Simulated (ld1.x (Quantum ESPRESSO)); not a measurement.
**A PAW potential for Os, from input to tests**

Aim: build the potential from the settings below, then test how well it stands in for the atom: other configurations, scattering, ghost states and the plane-wave cutoff that it needs.

Method: ld1.x (Quantum ESPRESSO) 7.5, PBEsol, scalar-relativistic.

## (1) The design

Typed settings, in words:

| Property | Result |
| --- | --- |
| element | osmium (Os, Z = 76) |
| type | PAW |
| frozen core | [Kr] 4d10 |
| valence charge | 30 |
| reference configuration | 4f14 5s2 5p6 5d7 6s1 6p0 |
| partial waves | 5s (bound): rcut 1.30, rcutus 1.45 bohr; 6s (bound): rcut 1.30, rcutus 1.45 bohr; 5p (bound): rcut 1.55, rcutus 2.15 bohr; 6p (bound, empty): rcut 1.55, rcutus 2.15 bohr; 5d (bound): rcut 1.90, rcutus 2.00 bohr; 5d channel at 0.1 Ry: rcut 1.90, rcutus 2.00 bohr; 4f (bound): rcut 0.65, rcutus 0.85 bohr; 4f channel at -1.8 Ry: rcut 0.65, rcutus 0.85 bohr |
| local potential | all-electron potential smoothed inside 1.85 bohr (lloc = -1) |
| core correction | Bessel-smoothed model core, default radius (core density twice the valence density) |
| augmentation charge | BESSEL, radius 0.70 bohr |

## (2) Generation

Contents of Os.in:

```
 &input
   title='Os', zed=76., rel=1, dft='PBESOL', iswitch=3,
   config='[Xe] 4f14 5d7 6s1 6p0',
   nld=4, rlderiv=2.35, eminld=-9.0, emaxld=5.0, deld=0.04
 /
 &inputp
   pseudotype=3, lpaw=.true., tm=.true., lloc=-1, rcloc=1.85,
   nlcc=.true., new_core_ps=.true.,
   which_augfun='BESSEL', rmatch_augfun=0.70,
   file_pseudopw='Os.UPF', file_wfcaegen='ae.wfc', file_wfcncgen='nc.wfc', file_beta='beta', file_chi='chi', file_wfcusgen='us.wfc'
 /
8
5S  1  0   2.00   0.00  1.30  1.45  0.0
6S  2  0   1.00   0.00  1.30  1.45  0.0
5P  2  1   6.00   0.00  1.55  2.15  0.0
6P  3  1   0.00   0.00  1.55  2.15  0.0
5D  3  2   7.00   0.00  1.90  2.00  0.0
5D  3  2   0.00   0.10  1.90  2.00  0.0
4F  4  3  14.00   0.00  0.65  0.85  0.0
4F  4  3   0.00  -1.80  0.65  0.85  0.0
 &test
   configts(1)='4f14 5s2 5p6 5d7 6s1 6p0'
 /
```

Command:

```bash
$ ld1.x < Os.in > Os.out
```

The output, Os.out (without the banner and most projector matrices):

```text
     Program LD1 v.7.5
     --------------------------- All-electron run ----------------------------

     Os
     scalar relativistic calculation

     atomic number is 76.00
     dft =PBESOL   lsd =0 sic =0 latt =0  beta=0.20 tr2=1.0E-14
     Exchange-correlation= PBESOL
                           (   1   4  10   8   0   0   0)
     mesh =1275 r(mesh) =  98.91557 a.u. xmin = -7.00 dx = 0.01250
     1 Ry =  13.60569312 eV, c = 137.03599908

     n l     nl                  e(Ry)          e(Ha)          e(eV)
     1 0     1S 1( 2.00)     -5428.0021     -2714.0010    -73851.7308
     2 0     2S 1( 2.00)      -945.2041      -472.6020    -12860.1568
     2 1     2P 1( 6.00)      -823.0286      -411.5143    -11197.8748
     3 0     3S 1( 2.00)      -219.8100      -109.9050     -2990.6680
     3 1     3P 1( 6.00)      -183.9447       -91.9723     -2502.6949
     4 0     4S 1( 2.00)       -46.2220       -23.1110      -628.8821
     4 1     4P 1( 6.00)       -34.4590       -17.2295      -468.8386
     3 2     3D 1(10.00)      -143.8851       -71.9426     -1957.6571
     5 0     5S 1( 2.00)        -6.5588        -3.2794       -89.2364
     5 1     5P 1( 6.00)        -3.5758        -1.7879       -48.6509
     4 2     4D 1(10.00)       -19.8636        -9.9318      -270.2579
     4 3     4F 1(14.00)        -3.6445        -1.8223       -49.5860
     5 2     5D 1( 7.00)        -0.3478        -0.1739        -4.7316
     6 0     6S 1( 1.00)        -0.4018        -0.2009        -5.4668
     6 1     6P 1( 0.00)        -0.0690        -0.0345        -0.9388

     final scf error:  9.3E-15 reached in  39 iterations

     Etot =  -34497.797311 Ry,  -17248.898656 Ha, -469366.443639 eV

     Ekin =   38242.424690 Ry,   19121.212345 Ha,  520314.694615 eV
     Encl =  -85529.804191 Ry,  -42764.902095 Ha,-1163692.268687 eV
     Eh   =   13456.259900 Ry,    6728.129950 Ha,  183081.742779 eV
     Exc  =    -666.677711 Ry,    -333.338855 Ha,   -9070.612346 eV

     normalization and overlap integrals

     s(1S/1S) =  1.000000  <r> =   0.0177  <r2> =    0.0004  r(max) =   0.0110
     s(2S/2S) =  1.000000  <r> =   0.0749  <r2> =    0.0066  r(max) =   0.0636
     s(2P/2P) =  1.000000  <r> =   0.0673  <r2> =    0.0055  r(max) =   0.0520
     s(3S/3S) =  1.000000  <r> =   0.1939  <r2> =    0.0430  r(max) =   0.1794
     s(3P/3P) =  1.000000  <r> =   0.1946  <r2> =    0.0439  r(max) =   0.1772
     s(4S/4S) =  1.000000  <r> =   0.4319  <r2> =    0.2106  r(max) =   0.4042
     s(4P/4P) =  1.000000  <r> =   0.4595  <r2> =    0.2401  r(max) =   0.4250
     s(3D/3D) =  1.000000  <r> =   0.1762  <r2> =    0.0364  r(max) =   0.1450
     s(5S/5S) =  1.000000  <r> =   1.0072  <r2> =    1.1397  r(max) =   0.9110
     s(5P/5P) =  1.000000  <r> =   1.1743  <r2> =    1.5641  r(max) =   1.0323
     s(4D/4D) =  1.000000  <r> =   0.4891  <r2> =    0.2769  r(max) =   0.4357
     s(4F/4F) =  1.000000  <r> =   0.5569  <r2> =    0.3829  r(max) =   0.4042
     s(5D/5D) =  1.000000  <r> =   1.8971  <r2> =    4.4240  r(max) =   1.3761
     s(6S/6S) =  1.000000  <r> =   3.0642  <r2> =   10.7917  r(max) =   2.5390
     s(6P/6P) =  1.000000  <r> =   5.0298  <r2> =   30.4350  r(max) =   3.6942

     ------------------------ End of All-electron run ------------------------

     --------------------- Generating PAW atomic setup --------------------

      Generating local potential from pseudized AE potential:
      Matching radius rcloc =   1.8500

      Local pseudo, rcloc= 1.858 Estimated cut-off energy=     7.34 Ry

      Computing core charge for nlcc:

       r > 0.29 : true rho core
      Core charge pseudized with two Bessel functions
      Integrated core pseudo-charge :  31.84
      Wfc-us  5S rcutus= 1.447  Estimated cut-off energy=    25.69 Ry
      Wfc-us  6S rcutus= 1.447  Estimated cut-off energy=    49.52 Ry
      Wfc-us  5P rcutus= 2.158  Estimated cut-off energy=    18.90 Ry
      Wfc-us  6P rcutus= 2.158  Estimated cut-off energy=    35.30 Ry
      Wfc-us  5D rcutus= 2.002  Estimated cut-off energy=    28.71 Ry
      Wfc-us  5D rcutus= 2.002  Estimated cut-off energy=    30.54 Ry
      Wfc-us  4F rcutus= 0.856  Estimated cut-off energy=   218.48 Ry
      Wfc-us  4F rcutus= 0.856  Estimated cut-off energy=   244.03 Ry

     Required augmentation: BESSEL   radius:    0.700000
     Suggested rho cutoff for augmentation: 314.91 Ry

     Estimated PAW energy =-1472.925328 Ryd

     The PAW screened D coefficients
     7.26488     2.42617     0.00000     0.00000     0.00000     0.00000
     0.00000     0.00000
     2.42617     0.75930     0.00000     0.00000     0.00000     0.00000
     0.00000     0.00000
     0.00000     0.00000    -1.80562     0.71722     0.00000     0.00000
     0.00000     0.00000
     0.00000     0.00000     0.71722     0.22545     0.00000     0.00000
     0.00000     0.00000
     0.00000     0.00000     0.00000     0.00000    -0.26934    -0.16924
     0.00000     0.00000
     0.00000     0.00000     0.00000     0.00000    -0.16924    -0.10433
     0.00000     0.00000
     0.00000     0.00000     0.00000     0.00000     0.00000     0.00000
   -16.93406    -8.49114
     0.00000     0.00000     0.00000     0.00000     0.00000     0.00000
    -8.49114    -4.44486

     The PAW descreened D coefficients (US)
   -13.48637    -4.07841     0.00000     0.00000     0.00000     0.00000
     0.00000     0.00000
    -4.07841    -1.37658     0.00000     0.00000     0.00000     0.00000
     0.00000     0.00000
     0.00000     0.00000    14.67234    -6.57838     0.00000     0.00000
     0.00000     0.00000
     0.00000     0.00000    -6.57838    -6.83377     0.00000     0.00000
     0.00000     0.00000
     0.00000     0.00000     0.00000     0.00000     2.58693     1.86481
     0.00000     0.00000
     0.00000     0.00000     0.00000     0.00000     1.86481     1.33546
     0.00000     0.00000
     0.00000     0.00000     0.00000     0.00000     0.00000     0.00000
    -6.14140    -2.45276
     0.00000     0.00000     0.00000     0.00000     0.00000     0.00000
    -2.45276    -1.01772

     ------------------- End of pseudopotential generation -------------------

     [... the all-electron block is printed once more ...]


     Computing logarithmic derivative in   2.34090
     Computing logarithmic derivative in   2.34090
     Computing the partial wave expansion
     R is outside the sphere for l=    0 j= 0.00
     R is outside the sphere for l=    0 j= 0.00
     R is outside the sphere for l=    1 j= 0.00
     R is outside the sphere for l=    1 j= 0.00
     R is outside the sphere for l=    2 j= 0.00
     R is outside the sphere for l=    2 j= 0.00
     R is outside the sphere for l=    3 j= 0.00
     R is outside the sphere for l=    3 j= 0.00

     ---------------------- Testing the pseudopotential ----------------------

     Os
     scalar relativistic calculation

     atomic number is 76.00   valence charge is 30.00
     dft = SLA  PW   PSX  PSC   lsd =0 sic =0 latt =0  beta=0.20 tr2=1.0E-14
     mesh =1275 r(mesh) =  98.91557 xmin = -7.00 dx = 0.01250

     n l     nl             e AE (Ry)        e PS (Ry)    De AE-PS (Ry)
     4 3     4F   1(14.00)       -3.64451       -3.64455        0.00004
     1 0     5S   1( 2.00)       -6.55876       -6.55905        0.00029
     2 1     5P   1( 6.00)       -3.57578       -3.57557       -0.00021
     3 2     5D   1( 7.00)       -0.34776       -0.34774       -0.00003
     2 0     6S   1( 1.00)       -0.40180       -0.40181        0.00001
     3 1     6P   1( 0.00)       -0.06900       -0.06910        0.00010

     eps = 5.4E-15  iter = 16

     Etot =  -34497.797311 Ry,  -17248.898656 Ha, -469366.443639 eV
     Etotps = -1472.925178 Ry,    -736.462589 Ha,  -20040.167965 eV

     Ekin =    1501.348053 Ry,     750.674027 Ha,   20426.880886 eV
     Encl =   -3138.483597 Ry,   -1569.241798 Ha,  -42701.244689 eV
     Ehrt =     830.887895 Ry,     415.443947 Ha,   11304.805717 eV
     Ecxc =    -666.677530 Ry,    -333.338765 Ha,   -9070.609879 eV
     (Ecc =    -194.415918 Ry,     -97.207959 Ha,   -2645.163313 eV)

     ---------------------- End of pseudopotential test ----------------------
```

Run time: 5.1 s. Hardware: 1 thread of Neoverse-V1, shared host. This counts the later configuration tests of the new file too.

All-electron and pseudo partial waves u(r) = r·R(r), from the program's wave files:

```
r (bohr)   4f AE   4f PS    6s AE    6s PS
   0.108  0.2406  0.0063  -0.0822  -0.1522
   0.215  0.8862  0.0834  -0.0045  -0.2871
   0.322  1.2893  0.3152   0.1846  -0.3931
   0.430  1.3623  0.6628   0.1102  -0.4614
   0.538  1.2503  0.9437  -0.0735  -0.4870
   0.645  1.0740  1.0086  -0.2227  -0.4715
   0.752  0.8905  0.8889  -0.2931  -0.4209
   0.860  0.7224  0.7224  -0.2882  -0.3421
   0.968  0.5789  0.5789  -0.2279  -0.2446
   1.075  0.4616  0.4616  -0.1354  -0.1375
   1.182  0.3663  0.3663  -0.0279  -0.0266
   1.290  0.2894  0.2894   0.0833   0.0840
   1.398  0.2284  0.2284   0.1893   0.1893
   1.505  0.1806  0.1806   0.2845   0.2845
   1.612  0.1429  0.1429   0.3677   0.3677
   1.720  0.1128  0.1128   0.4391   0.4391
   1.828  0.0892  0.0892   0.4978   0.4978
   1.935  0.0708  0.0708   0.5445   0.5445
   2.042  0.0563  0.0563   0.5806   0.5806
   2.150  0.0447  0.0447   0.6076   0.6076
   2.258  0.0355  0.0355   0.6262   0.6262
   2.365  0.0283  0.0283   0.6376   0.6376
   2.472  0.0226  0.0226   0.6428   0.6428
   2.580  0.0180  0.0180   0.6428   0.6428
   2.688  0.0144  0.0144   0.6383   0.6383
   2.795  0.0115  0.0115   0.6302   0.6302
```

[end of part 1 of 2]
